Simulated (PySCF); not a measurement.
# C4H3F3: core binding energies at several levels of theory

Aim: compute the core binding energies of C4H3F3 (`C#C[C@H](F)C(F)F`) at several levels, and see how far they spread and what each costs.

Computed with PySCF 2.14.0, with density-fitted response routines of our own, on a single molecule in the gas phase. Atoms count from 0, in the outputs and in this text.

### Step 1. The starting structure

10 atoms, charge 0, multiplicity 1; geometry from: GFN2-xTB. The atoms were then displaced at random by about 0.01 Å, so the start is not that level's minimum.

Bonds of the start (Å): C0–C1 1.20, C1–C2 1.46, C2–F3 1.37, C2–C4 1.52, C4–F5 1.34, C4–F6 1.36, C0–H7 1.07, C2–H8 1.12, C4–H9 1.08.

### Step 2. Optimising the geometry at PBE0-D3(BJ)/def2-SVP

Job settings and geometry (Å):

```
{"job": {"xc": "PBE0", "basis": "def2-SVP", "d3": "d3bj", "grid": 1, "shake": 0.01, "kind": "geom"}, "charge": 0, "multiplicity": 1}
C      2.110900     0.931580    -0.132280
C      1.162100     0.191740    -0.133160
C      0.022550    -0.722960    -0.173060
F      0.147080    -1.536540    -1.274090
C     -1.284740     0.054330    -0.256400
F     -2.333790    -0.743950     0.010420
F     -1.298320     1.030480     0.692390
H      2.919230     1.625370    -0.121550
H      0.036800    -1.367710     0.739690
H     -1.431380     0.516730    -1.225870
```

Started as:

```sh
OMP_NUM_THREADS=1 python probes_run.py task.json out
```

The driver reads the jobs from task.json and runs them one after another.

The program printed:

```text
step   0  E = -452.86130236  max force = 0.023211
step   1  E = -452.86228149  max force = 0.011243
step   2  E = -452.86339046  max force = 0.005271
step   3  E = -452.86359401  max force = 0.002012
step   4  E = -452.86367496  max force = 0.001321
step   5  E = -452.86373593  max force = 0.002009
step   6  E = -452.86376503  max force = 0.001206
step   7  E = -452.86377250  max force = 0.000323
optimisation converged
```

Wall time 37 s (1 thread of Intel Xeon Platinum 8488C, shared host); peak memory 0.47 GiB.

The steps of the relaxation:

```
step  energy from step 0 (eV)  largest force component (eV/Å)
   0                   0.0000                          1.1936
   1                  -0.0266                          0.5781
   2                  -0.0568                          0.2710
   3                  -0.0624                          0.1035
   4                  -0.0646                          0.0679
   5                  -0.0662                          0.1033
   6                  -0.0670                          0.0620
   7                  -0.0672                          0.0166
```

Close pairs (by a distance rule), those that changed most:

```
 bond  before (Å)  after (Å)  change (Å)
C4–H9       1.084      1.104      +0.020
C4–F6       1.361      1.344      -0.017
C2–H8       1.118      1.105      -0.012
C0–H7       1.065      1.075      +0.010
C0–C1       1.203      1.209      +0.006
C2–F3       1.375      1.369      -0.006
C1–C2       1.462      1.458      -0.004
C2–C4       1.523      1.527      +0.004
```

The end geometry stands in the next job.

```
                         at the end point                value
  point group (found at 0.08 Å tolerance)                   C1
rotational constants (GHz, main isotopes)  4.044, 2.121, 1.453
                        dipole moment (D)                 1.75
```

### Step 3. X-ray photoelectron lines: SCAN, X2C

Job settings and geometry (Å):

```
{"job": {"kind": "xps"}, "charge": 0, "multiplicity": 1}
C      1.922493     1.312233    -0.148520
C      1.117741     0.418130    -0.268492
C      0.136732    -0.651060    -0.411701
F      0.075519    -1.094321    -1.705614
C     -1.267136    -0.199579    -0.015952
F     -2.099235    -1.251265    -0.097618
F     -1.249002     0.232761     1.256919
H      2.642574     2.103213    -0.040084
H      0.402010    -1.501333     0.242556
H     -1.635638     0.606163    -0.674251
```

Method: delta-SCF UKS SCAN, pcX-2 on the ionised atom, pcseg-1 elsewhere, spin-free X2C.

The program printed:

```text
ground state, core basis on atom 0 (C), 144 functions
  cycle   1  E = -453.67245387  |g| = 7.61e-01
  cycle   2  E = -453.49620533  |g| = 1.27e+00
  cycle   3  E = -453.76530768  |g| = 1.93e-01
  cycle   4  E = -453.77093714  |g| = 1.24e-01
  cycle   5  E = -453.77469374  |g| = 2.88e-02
  cycle   6  E = -453.77489244  |g| = 5.63e-03
  cycle   7  E = -453.77489862  |g| = 2.76e-03
  cycle   8  E = -453.77490117  |g| = 7.81e-04
  cycle   9  E = -453.77490050  |g| = 2.55e-04
  E(ground) = -453.77180272 Eh
hole in C 1s of atom 0
  cycle   1  E = -442.49986546  |g| = 1.50e+00
  cycle   2  E = -440.73680947  |g| = 2.22e+00
  cycle   3  E = -442.90350980  |g| = 5.98e-01
  cycle   4  E = -443.03282480  |g| = 3.28e-01
  cycle   5  E = -443.05249710  |g| = 2.01e-01
  cycle   6  E = -443.06809536  |g| = 4.11e-02
  cycle   7  E = -443.06891426  |g| = 2.64e-02
  cycle   8  E = -443.06935044  |g| = 1.16e-02
  cycle   9  E = -443.06960440  |g| = 6.29e-03
  cycle  10  E = -443.06972148  |g| = 5.35e-03
  cycle  11  E = -443.06974464  |g| = 1.92e-03
  cycle  12  E = -443.06974710  |g| = 6.11e-04
  cycle  13  E = -443.06974738  |g| = 2.12e-04
  E(ion) = -443.06618387 Eh   <S^2> = 0.8511   hole on atom = 1.000   binding energy = 291.315 eV
ground state, core basis on atom 1 (C), 144 functions
  cycle   1  E = -453.77592335  |g| = 6.44e-02
  cycle   2  E = -453.77423318  |g| = 8.63e-02
  cycle   3  E = -453.77550442  |g| = 5.10e-02
  cycle   4  E = -453.77617447  |g| = 8.30e-03
  cycle   5  E = -453.77618744  |g| = 1.55e-03
  cycle   6  E = -453.77618814  |g| = 2.76e-04
  E(ground) = -453.77355703 Eh
hole in C 1s of atom 1
  cycle   1  E = -442.50052721  |g| = 1.51e+00
  cycle   2  E = -441.45570154  |g| = 2.02e+00
  cycle   3  E = -442.76328158  |g| = 8.29e-01
  cycle   4  E = -442.99862532  |g| = 3.37e-01
  cycle   5  E = -443.05516719  |g| = 1.08e-01
  cycle   6  E = -443.06154646  |g| = 3.89e-02
  cycle   7  E = -443.06226969  |g| = 2.13e-02
  cycle   8  E = -443.06271131  |g| = 1.03e-02
  cycle   9  E = -443.06302039  |g| = 6.58e-03
  cycle  10  E = -443.06313912  |g| = 4.44e-03
  cycle  11  E = -443.06315819  |g| = 2.86e-03
  cycle  12  E = -443.06316296  |g| = 7.77e-04
  cycle  13  E = -443.06316519  |g| = 3.68e-04
  E(ion) = -443.05940917 Eh   <S^2> = 0.8605   hole on atom = 1.000   binding energy = 291.547 eV
ground state, core basis on atom 2 (C), 144 functions
  cycle   1  E = -453.77673629  |g| = 6.13e-02
  cycle   2  E = -453.77599714  |g| = 5.97e-02
  cycle   3  E = -453.77601635  |g| = 5.77e-02
  cycle   4  E = -453.77687296  |g| = 1.05e-02
  cycle   5  E = -453.77689512  |g| = 1.75e-03
  cycle   6  E = -453.77689472  |g| = 4.64e-04
  E(ground) = -453.77318792 Eh
hole in C 1s of atom 2
  cycle   1  E = -442.39812006  |g| = 1.51e+00
  cycle   2  E = -440.41975776  |g| = 2.48e+00
  cycle   3  E = -442.67536394  |g| = 7.42e-01
  cycle   4  E = -442.80804557  |g| = 5.35e-01
  cycle   5  E = -442.92756372  |g| = 1.97e-01
  cycle   6  E = -442.94411896  |g| = 1.02e-01
  cycle   7  E = -442.94810880  |g| = 2.15e-02
  cycle   8  E = -442.94831829  |g| = 6.84e-03
  cycle   9  E = -442.94834816  |g| = 5.05e-03
  cycle  10  E = -442.94836712  |g| = 2.57e-03
  cycle  11  E = -442.94838043  |g| = 1.69e-03
  cycle  12  E = -442.94838863  |g| = 1.20e-03
  cycle  13  E = -442.94839575  |g| = 1.04e-03
  cycle  14  E = -442.94839916  |g| = 7.71e-04
  cycle  15  E = -442.94840238  |g| = 7.57e-04
  cycle  16  E = -442.94840477  |g| = 2.80e-04
  E(ion) = -442.94589276 Eh   <S^2> = 0.7780   hole on atom = 1.000   binding energy = 294.626 eV
ground state, core basis on atom 3 (F), 144 functions
  cycle   1  E = -453.81541053  |g| = 1.18e-01
  cycle   2  E = -453.81500134  |g| = 6.61e-02
  cycle   3  E = -453.81501658  |g| = 6.63e-02
  cycle   4  E = -453.81561531  |g| = 4.17e-03
  cycle   5  E = -453.81561819  |g| = 1.16e-03
  cycle   6  E = -453.81561721  |g| = 5.48e-04
  cycle   7  E = -453.81561911  |g| = 1.46e-04
  E(ground) = -453.81399349 Eh
hole in F 1s of atom 3
  cycle   1  E = -427.44249331  |g| = 2.58e+00
  cycle   2  E = -426.74907926  |g| = 2.40e+00
  cycle   3  E = -427.88469461  |g| = 9.21e-01
  cycle   4  E = -428.06903895  |g| = 6.87e-01
  cycle   5  E = -428.30440982  |g| = 2.44e-01
  cycle   6  E = -428.33508346  |g| = 6.90e-02
  cycle   7  E = -428.33692281  |g| = 2.67e-02
  cycle   8  E = -428.33716356  |g| = 6.79e-03
  cycle   9  E = -428.33718220  |g| = 1.97e-03
  cycle  10  E = -428.33718434  |g| = 1.21e-03
  cycle  11  E = -428.33718586  |g| = 6.75e-04
  cycle  12  E = -428.33718627  |g| = 4.11e-04
  E(ion) = -428.34183446 Eh   <S^2> = 0.7580   hole on atom = 1.000   binding energy = 693.133 eV
ground state, core basis on atom 4 (C), 144 functions
  cycle   1  E = -453.77870122  |g| = 8.63e-02
  cycle   2  E = -453.77743755  |g| = 1.10e-01
  cycle   3  E = -453.77926716  |g| = 2.34e-02
  cycle   4  E = -453.77930752  |g| = 1.47e-02
  cycle   5  E = -453.77936031  |g| = 2.45e-03
  cycle   6  E = -453.77936223  |g| = 7.27e-04
  cycle   7  E = -453.77936107  |g| = 1.38e-04
  E(ground) = -453.77529946 Eh
hole in C 1s of atom 4
  cycle   1  E = -442.35076452  |g| = 1.50e+00
  cycle   2  E = -435.06121065  |g| = 3.44e+00
  cycle   3  E = -440.73131470  |g| = 2.11e+00
  cycle   4  E = -442.78585531  |g| = 5.09e-01
  cycle   5  E = -442.81622018  |g| = 4.67e-01
  cycle   6  E = -442.88496880  |g| = 1.40e-01
  cycle   7  E = -442.88909562  |g| = 7.68e-02
  cycle   8  E = -442.89081647  |g| = 4.86e-02
  cycle   9  E = -442.89200133  |g| = 7.38e-03
  cycle  10  E = -442.89202780  |g| = 2.57e-03
  cycle  11  E = -442.89203131  |g| = 1.07e-03
  cycle  12  E = -442.89203353  |g| = 5.64e-04
  cycle  13  E = -442.89203500  |g| = 3.36e-04
  E(ion) = -442.89000545 Eh   <S^2> = 0.7716   hole on atom = 1.000   binding energy = 296.204 eV
ground state, core basis on atom 5 (F), 144 functions
  cycle   1  E = -453.81496841  |g| = 1.18e-01
  cycle   2  E = -453.81461670  |g| = 6.35e-02
  cycle   3  E = -453.81458442  |g| = 6.48e-02
  cycle   4  E = -453.81515403  |g| = 9.83e-03
  cycle   5  E = -453.81517513  |g| = 2.92e-03
  cycle   6  E = -453.81517558  |g| = 5.06e-04
  cycle   7  E = -453.81517745  |g| = 1.63e-04
  E(ground) = -453.81344470 Eh
hole in F 1s of atom 5
  cycle   1  E = -427.43067155  |g| = 2.58e+00
  cycle   2  E = -425.82372844  |g| = 2.60e+00
  cycle   3  E = -427.53553500  |g| = 1.17e+00
  cycle   4  E = -428.21494944  |g| = 4.63e-01
  cycle   5  E = -428.17311636  |g| = 5.11e-01
  cycle   6  E = -428.30924553  |g| = 1.07e-01
  cycle   7  E = -428.31366428  |g| = 4.18e-02
  cycle   8  E = -428.31425092  |g| = 8.80e-03
  cycle   9  E = -428.31427831  |g| = 3.09e-03
  cycle  10  E = -428.31428196  |g| = 9.93e-04
  cycle  11  E = -428.31428281  |g| = 4.10e-04
  E(ion) = -428.31937666 Eh   <S^2> = 0.7571   hole on atom = 1.000   binding energy = 693.729 eV
ground state, core basis on atom 6 (F), 144 functions
  cycle   1  E = -453.81395672  |g| = 1.40e-01
  cycle   2  E = -453.81157167  |g| = 1.49e-01
  cycle   3  E = -453.81446125  |g| = 5.73e-02
  cycle   4  E = -453.81484243  |g| = 2.51e-02
  cycle   5  E = -453.81500275  |g| = 3.30e-03
  cycle   6  E = -453.81500515  |g| = 8.28e-04
  cycle   7  E = -453.81500435  |g| = 8.10e-05
  E(ground) = -453.81334578 Eh
hole in F 1s of atom 6
  cycle   1  E = -427.42698494  |g| = 2.58e+00
  cycle   2  E = -426.54129678  |g| = 2.46e+00
  cycle   3  E = -427.95862613  |g| = 8.36e-01
  cycle   4  E = -428.16577831  |g| = 5.54e-01
  cycle   5  E = -428.25450302  |g| = 3.26e-01
  cycle   6  E = -428.30748544  |g| = 8.90e-02
  cycle   7  E = -428.31040217  |g| = 3.94e-02
  cycle   8  E = -428.31101984  |g| = 4.79e-03
  cycle   9  E = -428.31102924  |g| = 1.82e-03
  cycle  10  E = -428.31103077  |g| = 7.77e-04
  cycle  11  E = -428.31103069  |g| = 4.00e-04
  E(ion) = -428.31608672 Eh   <S^2> = 0.7570   hole on atom = 1.000   binding energy = 693.816 eV
```

Run time: 42 s. Hardware: 1 thread of Intel Xeon Platinum 8488C, shared host; peak memory 0.49 GiB.

Binding energies by hole, beside the orbital energy of the ground state; the difference holds orbital relaxation and, for a density functional, its self-interaction error:

```
     hole  stands for                     environment          ΔSCF (eV)  −ε (eV)   ⟨S²⟩
C1s on C0          C0          terminal alkyne carbon  291.31 (doubtful)    274.4  0.851
C1s on C1          C1                   alkyne carbon  291.55 (doubtful)    274.5  0.861
C1s on C2          C2  propargylic sp3 CH bonded to F             294.63    277.3  0.778
F1s on F3          F3       fluorine on an sp3 carbon             693.13    667.3  0.758
C1s on C4          C4            sp3 CH bonded to 2 F             296.20    278.6  0.772
F1s on F5          F5         fluorine of a CF2 group             693.73    667.6  0.757
F1s on F6          F6         fluorine of a CF2 group             693.82    667.7  0.757
```

Doubtful: the ion did not converge, its hole moved, or its ⟨S²⟩ is well above 0.75.

### Step 4. Core holes by ΔSCF: B3LYP, X2C

The job, as its differences from that of step 3:

```diff
@@ -1,2 +1,2 @@
-{"job": {"kind": "xps"}, "charge": 0, "multiplicity": 1}
+{"job": {"kind": "xps", "xc": "B3LYP"}, "charge": 0, "multiplicity": 1}
 C      1.922493     1.312233    -0.148520
```

With the program's defaults for keys left out, this is: delta-SCF UKS B3LYP, pcX-2 on the ionised atom, pcseg-1 elsewhere, spin-free X2C.

The program printed:

```text
ground state, core basis on atom 0 (C), 144 functions
  cycle   1  E = -453.80449442  |g| = 7.99e-01
  cycle   2  E = -453.64242655  |g| = 1.26e+00
  cycle   3  E = -453.91253285  |g| = 1.65e-01
  cycle   4  E = -453.91696434  |g| = 1.01e-01
  cycle   5  E = -453.91936870  |g| = 1.92e-02
  cycle   6  E = -453.91945062  |g| = 4.11e-03
  cycle   7  E = -453.91945500  |g| = 1.40e-03
  cycle   8  E = -453.91945409  |g| = 2.56e-04
  E(ground) = -453.91887893 Eh
hole in C 1s of atom 0
  cycle   1  E = -442.64764404  |g| = 1.51e+00
  cycle   2  E = -441.72385459  |g| = 1.92e+00
  cycle   3  E = -443.05490073  |g| = 5.77e-01
  cycle   4  E = -443.16027959  |g| = 3.07e-01
  cycle   5  E = -443.20301208  |g| = 8.54e-02
  cycle   6  E = -443.20618639  |g| = 2.39e-02
  cycle   7  E = -443.20641601  |g| = 8.95e-03
  cycle   8  E = -443.20648521  |g| = 4.23e-03
  cycle   9  E = -443.20653462  |g| = 2.00e-03
  cycle  10  E = -443.20655030  |g| = 1.47e-03
  cycle  11  E = -443.20655120  |g| = 4.00e-04
  E(ion) = -443.20594673 Eh   <S^2> = 0.7845   hole on atom = 1.000   binding energy = 291.514 eV
ground state, core basis on atom 1 (C), 144 functions
  cycle   1  E = -453.92057945  |g| = 4.64e-02
  cycle   2  E = -453.92008718  |g| = 5.02e-02
  cycle   3  E = -453.92044711  |g| = 3.20e-02
  cycle   4  E = -453.92069688  |g| = 3.85e-03
  cycle   5  E = -453.92070021  |g| = 4.97e-04
  E(ground) = -453.92019278 Eh
hole in C 1s of atom 1
  cycle   1  E = -442.64917669  |g| = 1.52e+00
  cycle   2  E = -441.77081170  |g| = 1.96e+00
  cycle   3  E = -442.97227329  |g| = 7.26e-01
  cycle   4  E = -443.16230379  |g| = 2.67e-01
  cycle   5  E = -443.19845563  |g| = 5.49e-02
  cycle   6  E = -443.19994712  |g| = 1.61e-02
  cycle   7  E = -443.20008791  |g| = 8.07e-03
  cycle   8  E = -443.20015283  |g| = 3.75e-03
  cycle   9  E = -443.20020290  |g| = 2.00e-03
  cycle  10  E = -443.20021467  |g| = 1.29e-03
  cycle  11  E = -443.20021458  |g| = 2.99e-04
  E(ion) = -443.19966344 Eh   <S^2> = 0.7854   hole on atom = 1.000   binding energy = 291.720 eV
ground state, core basis on atom 2 (C), 144 functions
  cycle   1  E = -453.92057063  |g| = 4.79e-02
  cycle   2  E = -453.92047107  |g| = 3.64e-02
  cycle   3  E = -453.92064887  |g| = 1.81e-02
  cycle   4  E = -453.92069995  |g| = 3.45e-03
  cycle   5  E = -453.92070211  |g| = 4.06e-04
  E(ground) = -453.92025341 Eh
hole in C 1s of atom 2
  cycle   1  E = -442.54735314  |g| = 1.51e+00
  cycle   2  E = -441.30140083  |g| = 2.19e+00
  cycle   3  E = -442.94252203  |g| = 5.54e-01
  cycle   4  E = -442.99614567  |g| = 4.32e-01
  cycle   5  E = -443.08558623  |g| = 1.08e-01
  cycle   6  E = -443.09098612  |g| = 3.58e-02
  cycle   7  E = -443.09144078  |g| = 1.02e-02
  cycle   8  E = -443.09148289  |g| = 1.99e-03
  cycle   9  E = -443.09148598  |g| = 1.23e-03
  cycle  10  E = -443.09148627  |g| = 6.76e-04
  cycle  11  E = -443.09148649  |g| = 2.76e-04
  E(ion) = -443.09110360 Eh   <S^2> = 0.7608   hole on atom = 1.000   binding energy = 294.676 eV
ground state, core basis on atom 3 (F), 144 functions
  cycle   1  E = -453.96574404  |g| = 8.62e-02
  cycle   2  E = -453.96538040  |g| = 6.52e-02
  cycle   3  E = -453.96577414  |g| = 3.86e-02
  cycle   4  E = -453.96597392  |g| = 7.56e-03
  cycle   5  E = -453.96598626  |g| = 1.03e-03
  cycle   6  E = -453.96598857  |g| = 2.63e-04
  E(ground) = -453.96543276 Eh
hole in F 1s of atom 3
  cycle   1  E = -427.60513396  |g| = 2.60e+00
  cycle   2  E = -427.23775755  |g| = 2.30e+00
  cycle   3  E = -428.27654329  |g| = 6.83e-01
  cycle   4  E = -428.32748417  |g| = 5.74e-01
  cycle   5  E = -428.49430383  |g| = 1.46e-01
  cycle   6  E = -428.50452189  |g| = 4.05e-02
  cycle   7  E = -428.50518964  |g| = 1.14e-02
  cycle   8  E = -428.50523375  |g| = 2.58e-03
  cycle   9  E = -428.50523558  |g| = 6.06e-04
  cycle  10  E = -428.50523603  |g| = 2.30e-04
  E(ion) = -428.50487105 Eh   <S^2> = 0.7553   hole on atom = 1.000   binding energy = 692.817 eV
ground state, core basis on atom 4 (C), 144 functions
  cycle   1  E = -453.92324915  |g| = 6.48e-02
  cycle   2  E = -453.92269988  |g| = 7.75e-02
  cycle   3  E = -453.92364748  |g| = 1.44e-02
  cycle   4  E = -453.92365622  |g| = 1.06e-02
  cycle   5  E = -453.92368277  |g| = 1.68e-03
  cycle   6  E = -453.92368411  |g| = 2.04e-04
  E(ground) = -453.92301156 Eh
hole in C 1s of atom 4
  cycle   1  E = -442.49990135  |g| = 1.51e+00
  cycle   2  E = -436.48135734  |g| = 3.45e+00
  cycle   3  E = -442.70410356  |g| = 8.33e-01
  cycle   4  E = -442.96918871  |g| = 4.46e-01
  cycle   5  E = -443.02810935  |g| = 1.46e-01
  cycle   6  E = -443.03468143  |g| = 4.53e-02
  cycle   7  E = -443.03544894  |g| = 1.43e-02
  cycle   8  E = -443.03551259  |g| = 4.98e-03
  cycle   9  E = -443.03552381  |g| = 2.01e-03
  cycle  10  E = -443.03552481  |g| = 1.44e-03
  cycle  11  E = -443.03552695  |g| = 8.13e-04
  cycle  12  E = -443.03552731  |g| = 1.61e-04
  E(ion) = -443.03491720 Eh   <S^2> = 0.7617   hole on atom = 1.000   binding energy = 296.280 eV
ground state, core basis on atom 5 (F), 144 functions
  cycle   1  E = -453.96536925  |g| = 8.50e-02
  cycle   2  E = -453.96511233  |g| = 5.73e-02
  cycle   3  E = -453.96537812  |g| = 3.73e-02
  cycle   4  E = -453.96556780  |g| = 2.14e-03
  cycle   5  E = -453.96556879  |g| = 7.32e-04
  cycle   6  E = -453.96556927  |g| = 8.95e-05
  E(ground) = -453.96505537 Eh
hole in F 1s of atom 5
  cycle   1  E = -427.59298259  |g| = 2.60e+00
  cycle   2  E = -426.95194481  |g| = 2.40e+00
  cycle   3  E = -428.25673711  |g| = 6.77e-01
  cycle   4  E = -428.39957823  |g| = 4.29e-01
  cycle   5  E = -428.45933189  |g| = 2.21e-01
  cycle   6  E = -428.48201798  |g| = 6.21e-02
  cycle   7  E = -428.48350963  |g| = 2.28e-02
  cycle   8  E = -428.48369935  |g| = 2.26e-03
  cycle   9  E = -428.48370260  |g| = 6.85e-04
  cycle  10  E = -428.48370262  |g| = 2.11e-04
  E(ion) = -428.48311084 Eh   <S^2> = 0.7548   hole on atom = 1.000   binding energy = 693.399 eV
ground state, core basis on atom 6 (F), 144 functions
  cycle   1  E = -453.96508150  |g| = 9.55e-02
  cycle   2  E = -453.96434709  |g| = 8.96e-02
  cycle   3  E = -453.96538703  |g| = 3.39e-02
  cycle   4  E = -453.96553681  |g| = 1.18e-02
  cycle   5  E = -453.96557152  |g| = 1.34e-03
  cycle   6  E = -453.96557286  |g| = 4.83e-04
  E(ground) = -453.96485815 Eh
hole in F 1s of atom 6
  cycle   1  E = -427.59072803  |g| = 2.60e+00
  cycle   2  E = -427.51145796  |g| = 2.17e+00
  cycle   3  E = -428.41270951  |g| = 4.58e-01
  cycle   4  E = -428.41647310  |g| = 4.13e-01
  cycle   5  E = -428.47721047  |g| = 7.96e-02
  cycle   6  E = -428.47985512  |g| = 3.43e-02
  cycle   7  E = -428.48038473  |g| = 5.76e-03
  cycle   8  E = -428.48040085  |g| = 9.52e-04
  cycle   9  E = -428.48040103  |g| = 3.44e-04
  E(ion) = -428.47994670 Eh   <S^2> = 0.7548   hole on atom = 1.000   binding energy = 693.480 eV
```

Wall time 50 s (1 thread of Intel Xeon Platinum 8488C, shared host); peak memory 0.54 GiB.

The holes in one table. −ε is the ground-state orbital energy:

```
     hole  stands for                     environment  ΔSCF (eV)  −ε (eV)   ⟨S²⟩
C1s on C0          C0          terminal alkyne carbon     291.51    277.8  0.784
C1s on C1          C1                   alkyne carbon     291.72    277.8  0.785
C1s on C2          C2  propargylic sp3 CH bonded to F     294.68    280.6  0.761
F1s on F3          F3       fluorine on an sp3 carbon     692.82    672.6  0.755
C1s on C4          C4            sp3 CH bonded to 2 F     296.28    282.0  0.762
F1s on F5          F5         fluorine of a CF2 group     693.40    672.9  0.755
F1s on F6          F6         fluorine of a CF2 group     693.48    673.0  0.755
```

[end of part 1 of 4]
